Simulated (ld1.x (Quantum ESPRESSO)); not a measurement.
**An ultrasoft potential for Pm, from input to tests**

Task: generate the file, and judge it by its errors in other configurations, its logarithmic derivatives, its ghosts and its cutoff.

Method: ld1.x (Quantum ESPRESSO) 7.5, PBE, scalar-relativistic.

### 1 The design

Typed settings, in words:

```
element                 : promethium (Pm, Z = 61)
type                    : ultrasoft
frozen core             : [Kr] 4d10
valence charge          : 15
reference configuration : 4f5 5s2 5p6 5d0 6s2 6p0
partial waves           : 5s (bound): rcut 1.85, rcutus 2.00 bohr; 6s (bound): rcut 1.85, rcutus 2.00 bohr; 5p (bound): rcut 2.25, rcutus 2.40 bohr; 6p (bound, empty): rcut 2.25, rcutus 2.40 bohr; 5d (bound, empty): rcut 2.40, rcutus 2.75 bohr; 5d channel at 1.2 Ry: rcut 2.40, rcutus 2.75 bohr; 4f (bound): rcut 1.35, rcutus 1.80 bohr; 4f channel at 3.75 Ry: rcut 1.35, rcutus 1.80 bohr
local potential         : all-electron potential smoothed inside 2.25 bohr (lloc = -1)
core correction         : a·sin(br)/r model core, default radius (core density twice the valence density)
augmentation charge     : PSQ, inside the norm-conserving radii
```

The outer shells as boxes (Hund's rule for the drawing; the calculation is spin-unpolarised):

```
[Kr] core
4d [↑↓][↑↓][↑↓][↑↓][↑↓]
4f [↑ ][↑ ][↑ ][↑ ][↑ ][  ][  ]
5s [↑↓]
5p [↑↓][↑↓][↑↓]
5d [  ][  ][  ][  ][  ]
6s [↑↓]
6p [  ][  ][  ]
```

An earlier all-electron run gives the scale for the radii.

All-electron outer shells of the reference configuration (PBE, scalar-relativistic, ld1.x):

| shell | level (eV) | outermost node (bohr) | outermost maximum (bohr) |
| --- | --- | --- | --- |
| 4p | -236.70 | 0.31 | 0.58 |
| 4d | -122.76 | 0.29 | 0.60 |
| 5s | -41.87 | 0.70 | 1.29 |
| 5p | -22.67 | 0.75 | 1.46 |
| 6s | -3.54 | 1.74 | 3.72 |
| 4f | -2.15 | – | 0.64 |
| 5d | -1.80 | 0.86 | 2.20 |
| 6p | -1.22 | 2.10 | 5.02 |

### 2 The generation run

Input file Pm.in:

```
 &input
   title='Pm', zed=61., rel=1, dft='PBE', iswitch=3,
   config='[Xe] 4f5 5d0 6s2 6p0',
   nld=4, rlderiv=3.00, eminld=-5.0, emaxld=5.0, deld=0.02
 /
 &inputp
   pseudotype=3, tm=.true., lloc=-1, rcloc=2.25,
   nlcc=.true.,
   which_augfun='PSQ', rmatch_augfun_nc=.true.,
   file_pseudopw='Pm.UPF', file_wfcaegen='ae.wfc', file_wfcncgen='nc.wfc', file_beta='beta', file_chi='chi', file_wfcusgen='us.wfc'
 /
8
5S  1  0   2.00   0.00  1.85  2.00  0.0
6S  2  0   2.00   0.00  1.85  2.00  0.0
5P  2  1   6.00   0.00  2.25  2.40  0.0
6P  3  1   0.00   0.00  2.25  2.40  0.0
5D  3  2   0.00   0.00  2.40  2.75  0.0
5D  3  2   0.00   1.20  2.40  2.75  0.0
4F  4  3   5.00   0.00  1.35  1.80  0.0
4F  4  3   0.00   3.75  1.35  1.80  0.0
 &test
   configts(1)='4f5 5s2 5p6 5d0 6s2 6p0'
 /
```

Started as:

```console
ld1.x < Pm.in > Pm.out
```

Output in Pm.out (without the banner and most projector matrices):

```text
     Program LD1 v.7.5
     --------------------------- All-electron run ----------------------------

     Pm
     scalar relativistic calculation

     atomic number is 61.00
     dft =PBE   lsd =0 sic =0 latt =0  beta=0.20 tr2=1.0E-14
     Exchange-correlation= PBE
                           (   1   4   3   4   0   0   0)
     mesh =1259 r(mesh) = 100.89962 a.u. xmin = -7.00 dx = 0.01250
     1 Ry =  13.60569312 eV, c = 137.03599908

     n l     nl                  e(Ry)          e(Ha)          e(eV)
     1 0     1S 1( 2.00)     -3309.2406     -1654.6203    -45024.5119
     2 0     2S 1( 2.00)      -538.0379      -269.0189     -7320.3782
     2 1     2P 1( 6.00)      -480.4554      -240.2277     -6536.9290
     3 0     3S 1( 2.00)      -117.3281       -58.6640     -1596.3299
     3 1     3P 1( 6.00)       -99.2502       -49.6251     -1350.3677
     4 0     4S 1( 2.00)       -23.3280       -11.6640      -317.3940
     4 1     4P 1( 6.00)       -17.3969        -8.6985      -236.6970
     3 2     3D 1(10.00)       -74.4846       -37.2423     -1013.4152
     5 0     5S 1( 2.00)        -3.0775        -1.5388       -41.8717
     5 1     5P 1( 6.00)        -1.6663        -0.8331       -22.6710
     4 2     4D 1(10.00)        -9.0225        -4.5113      -122.7576
     4 3     4F 1( 5.00)        -0.1582        -0.0791        -2.1523
     5 2     5D 1( 0.00)        -0.1325        -0.0662        -1.8027
     6 0     6S 1( 2.00)        -0.2603        -0.1302        -3.5419
     6 1     6P 1( 0.00)        -0.0897        -0.0448        -1.2198

     final scf error:  5.3E-15 reached in  32 iterations

     Etot =  -20041.139296 Ry,  -10020.569648 Ha, -272673.591103 eV

     Ekin =   21377.325812 Ry,   10688.662906 Ha,  290853.334783 eV
     Encl =  -48731.525912 Ry,  -24365.762956 Ha, -663026.186974 eV
     Eh   =    7770.315099 Ry,    3885.157549 Ha,  105720.522701 eV
     Exc  =    -457.254295 Ry,    -228.627147 Ha,   -6221.261614 eV

     normalization and overlap integrals

     s(1S/1S) =  1.000000  <r> =   0.0232  <r2> =    0.0007  r(max) =   0.0148
     s(2S/2S) =  1.000000  <r> =   0.0990  <r2> =    0.0116  r(max) =   0.0843
     s(2P/2P) =  1.000000  <r> =   0.0871  <r2> =    0.0093  r(max) =   0.0673
     s(3S/3S) =  1.000000  <r> =   0.2605  <r2> =    0.0775  r(max) =   0.2379
     s(3P/3P) =  1.000000  <r> =   0.2588  <r2> =    0.0776  r(max) =   0.2350
     s(4S/4S) =  1.000000  <r> =   0.5929  <r2> =    0.3966  r(max) =   0.5497
     s(4P/4P) =  1.000000  <r> =   0.6278  <r2> =    0.4481  r(max) =   0.5779
     s(3D/3D) =  1.000000  <r> =   0.2362  <r2> =    0.0657  r(max) =   0.1924
     s(5S/5S) =  1.000000  <r> =   1.4405  <r2> =    2.3351  r(max) =   1.2861
     s(5P/5P) =  1.000000  <r> =   1.6938  <r2> =    3.2647  r(max) =   1.4574
     s(4D/4D) =  1.000000  <r> =   0.6882  <r2> =    0.5498  r(max) =   0.6000
     s(4F/4F) =  1.000000  <r> =   1.0687  <r2> =    1.6306  r(max) =   0.6387
     s(5D/5D) =  1.000000  <r> =   3.3295  <r2> =   13.9176  r(max) =   2.2015
     s(6S/6S) =  1.000000  <r> =   4.3769  <r2> =   21.7639  r(max) =   3.7215
     s(6P/6P) =  1.000000  <r> =   6.1009  <r2> =   42.8032  r(max) =   5.0235

     ------------------------ End of All-electron run ------------------------

     --------------------- Generating US pseudopotential ---------------------

      Generating local potential from pseudized AE potential:
      Matching radius rcloc =   2.2500

      Local pseudo, rcloc= 2.257 Estimated cut-off energy=     4.93 Ry

      Computing core charge for nlcc:

       r > 0.94 : true rho core
       r < 0.94 : rho core = a sin(br)/r    a=  27.26  b=   2.84

      Integrated core pseudo-charge :  11.75
      Wfc-us  5S rcutus= 1.992  Estimated cut-off energy=    13.33 Ry
      Wfc-us  6S rcutus= 1.992  Estimated cut-off energy=    25.03 Ry
      Wfc-us  5P rcutus= 2.373  Estimated cut-off energy=    14.84 Ry
      Wfc-us  6P rcutus= 2.373  Estimated cut-off energy=    25.84 Ry
      Wfc-us  5D rcutus= 2.757  Estimated cut-off energy=    14.84 Ry
      Wfc-us  5D rcutus= 2.757  Estimated cut-off energy=    23.48 Ry
      Wfc-us  4F rcutus= 1.802  Estimated cut-off energy=    49.01 Ry
      Wfc-us  4F rcutus= 1.802  Estimated cut-off energy=    45.54 Ry

     Q pseudized with Bessel functions
     Expected ecutrho=     306.5062 due to l1=  3   l2=  3

     ------------------- End of pseudopotential generation -------------------

     [... the all-electron block is printed once more ...]


     Computing logarithmic derivative in   2.99037
     Computing logarithmic derivative in   2.99037
     Computing the partial wave expansion
     R is outside the sphere for l=    0 j= 0.00
     R is outside the sphere for l=    0 j= 0.00
     R is outside the sphere for l=    1 j= 0.00
     R is outside the sphere for l=    1 j= 0.00
     R is outside the sphere for l=    2 j= 0.00
     R is outside the sphere for l=    2 j= 0.00
     R is outside the sphere for l=    3 j= 0.00
     R is outside the sphere for l=    3 j= 0.00

     ---------------------- Testing the pseudopotential ----------------------

     Pm
     scalar relativistic calculation

     atomic number is 61.00   valence charge is 15.00
     dft =PBE   lsd =0 sic =0 latt =0  beta=0.20 tr2=1.0E-14
     mesh =1259 r(mesh) = 100.89962 xmin = -7.00 dx = 0.01250

     n l     nl             e AE (Ry)        e PS (Ry)    De AE-PS (Ry)
     4 3     4F   1( 5.00)       -0.15819       -0.15816       -0.00003
     1 0     5S   1( 2.00)       -3.07751       -3.07749       -0.00003
     2 1     5P   1( 6.00)       -1.66629       -1.66626       -0.00002
     3 2     5D   1( 0.00)       -0.13249       -0.13248       -0.00001
     2 0     6S   1( 2.00)       -0.26032       -0.26032       -0.00001
     3 1     6P   1( 0.00)       -0.08965       -0.08965       -0.00000

     eps = 3.7E-15  iter = 11

     Etot =  -20041.139296 Ry,  -10020.569648 Ha, -272673.591103 eV
     Etotps =  -163.074735 Ry,     -81.537367 Ha,   -2218.744800 eV

     Ekin =      34.526706 Ry,      17.263353 Ha,     469.759771 eV
     Encl =    -291.278460 Ry,    -145.639230 Ha,   -3963.045339 eV
     Ehrt =     123.141098 Ry,      61.570549 Ha,    1675.419993 eV
     Ecxc =     -47.721807 Ry,     -23.860904 Ha,    -649.288264 eV
     (Ecc =     -25.500934 Ry,     -12.750467 Ha,    -346.957883 eV)
     Epseu=      18.257728 Ry,       9.128864 Ha,     248.409039 eV

     ---------------------- End of pseudopotential test ----------------------
```

Run time: 2.2 s. Hardware: 1 thread of Neoverse-V2, shared host. (Generation and the later configuration tests together.)

Partial waves on a coarse radial grid (AE all-electron, PS pseudo):

```
r (bohr)    6s AE    6s PS    5d AE   5d PS
   0.138  -0.0533  -0.1023   0.1479  0.0008
   0.275  -0.0272  -0.1957   0.0030  0.0059
   0.413   0.1371  -0.2740  -0.1875  0.0193
   0.550   0.1207  -0.3308  -0.2287  0.0434
   0.688  -0.0034  -0.3636  -0.1548  0.0797
   0.825  -0.1303  -0.3711  -0.0318  0.1274
   0.963  -0.2145  -0.3550   0.1000  0.1850
   1.100  -0.2460  -0.3183   0.2191  0.2486
   1.238  -0.2335  -0.2649   0.3197  0.3148
   1.375  -0.1891  -0.1996   0.3991  0.3786
   1.513  -0.1241  -0.1260   0.4599  0.4367
   1.650  -0.0490  -0.0486   0.5034  0.4852
   1.788   0.0301   0.0304   0.5333  0.5226
   1.925   0.1071   0.1072   0.5517  0.5478
   2.062   0.1796   0.1796   0.5614  0.5619
   2.200   0.2461   0.2461   0.5643  0.5666
   2.338   0.3052   0.3052   0.5619  0.5640
   2.475   0.3563   0.3563   0.5557  0.5567
   2.613   0.4002   0.4002   0.5467  0.5469
   2.750   0.4367   0.4367   0.5358  0.5358
   2.888   0.4668   0.4668   0.5234  0.5234
   3.025   0.4907   0.4907   0.5102  0.5102
   3.162   0.5093   0.5093   0.4964  0.4964
   3.300   0.5231   0.5231   0.4823  0.4823
   3.438   0.5326   0.5326   0.4681  0.4681
   3.575   0.5382   0.5382   0.4539  0.4539
```

(Part 1 of 2 ends here.)
